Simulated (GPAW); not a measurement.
The system is Zr3MoC.

```
Zr Mo C
1.0
     4.94251    0.00000    0.00000
     0.00000    4.94251    0.00000
     0.00000    0.00000    4.94251
Zr Mo C
3 1 1
Direct
  0.50000 0.00000 0.00000
  0.00000 0.50000 0.00000
  0.00000 0.00000 0.50000
  0.00000 0.00000 0.00000
  0.50000 0.50000 0.50000
```

The cell was built by a generator and needn't be a form met in nature.

```yaml
Program: GPAW 26.7.0
Task: relaxation of cell and atoms
Functional: RPBE
Potentials_or_basis: the program's PAW data sets (release 1.2.1) made for this functional
Cutoff: 800 eV
Basis: pw
k_mesh: 5 × 5 × 5
Occupations: fermi-dirac, width 0.05 eV
Spin: no spin polarisation
```

At the start: pressure 2.2 GPa; volume 24.15 Å³/atom.

Where does the relaxation end?

Over 3 steps the energy falls by 5.0 meV/atom and the volume is 24.87 Å³/atom (+3.0 %); space group Pm-3m (No. 221, to 0.05 Å).

The path:
```
step  energy change (eV)  largest force (eV/Å)  pressure (GPa)  volume (Å³)
   1              0.0000                0.0000            2.25       120.74
   2             -0.0047                0.0000            2.02       121.09
   3             -0.0249                0.0000            0.05       124.33
```

Final structure:
```
Zr Mo C
1.0
     4.99104    0.00000    0.00000
     0.00000    4.99104    0.00000
     0.00000    0.00000    4.99104
Zr Mo C
3 1 1
Direct
  0.50000 0.00000 0.00000
  0.00000 0.50000 0.00000
  0.00000 0.00000 0.50000
  0.00000 0.00000 0.00000
  0.50000 0.50000 0.50000
```

Caveat: the real-space grid changes only in steps as the cell moves.

Run time: the RPBE cell relaxation behind this (5 atoms in its input) took 4.3 min (wall time) on one thread of Arm Neoverse V1. The host was shared with other jobs, which can slow a run.
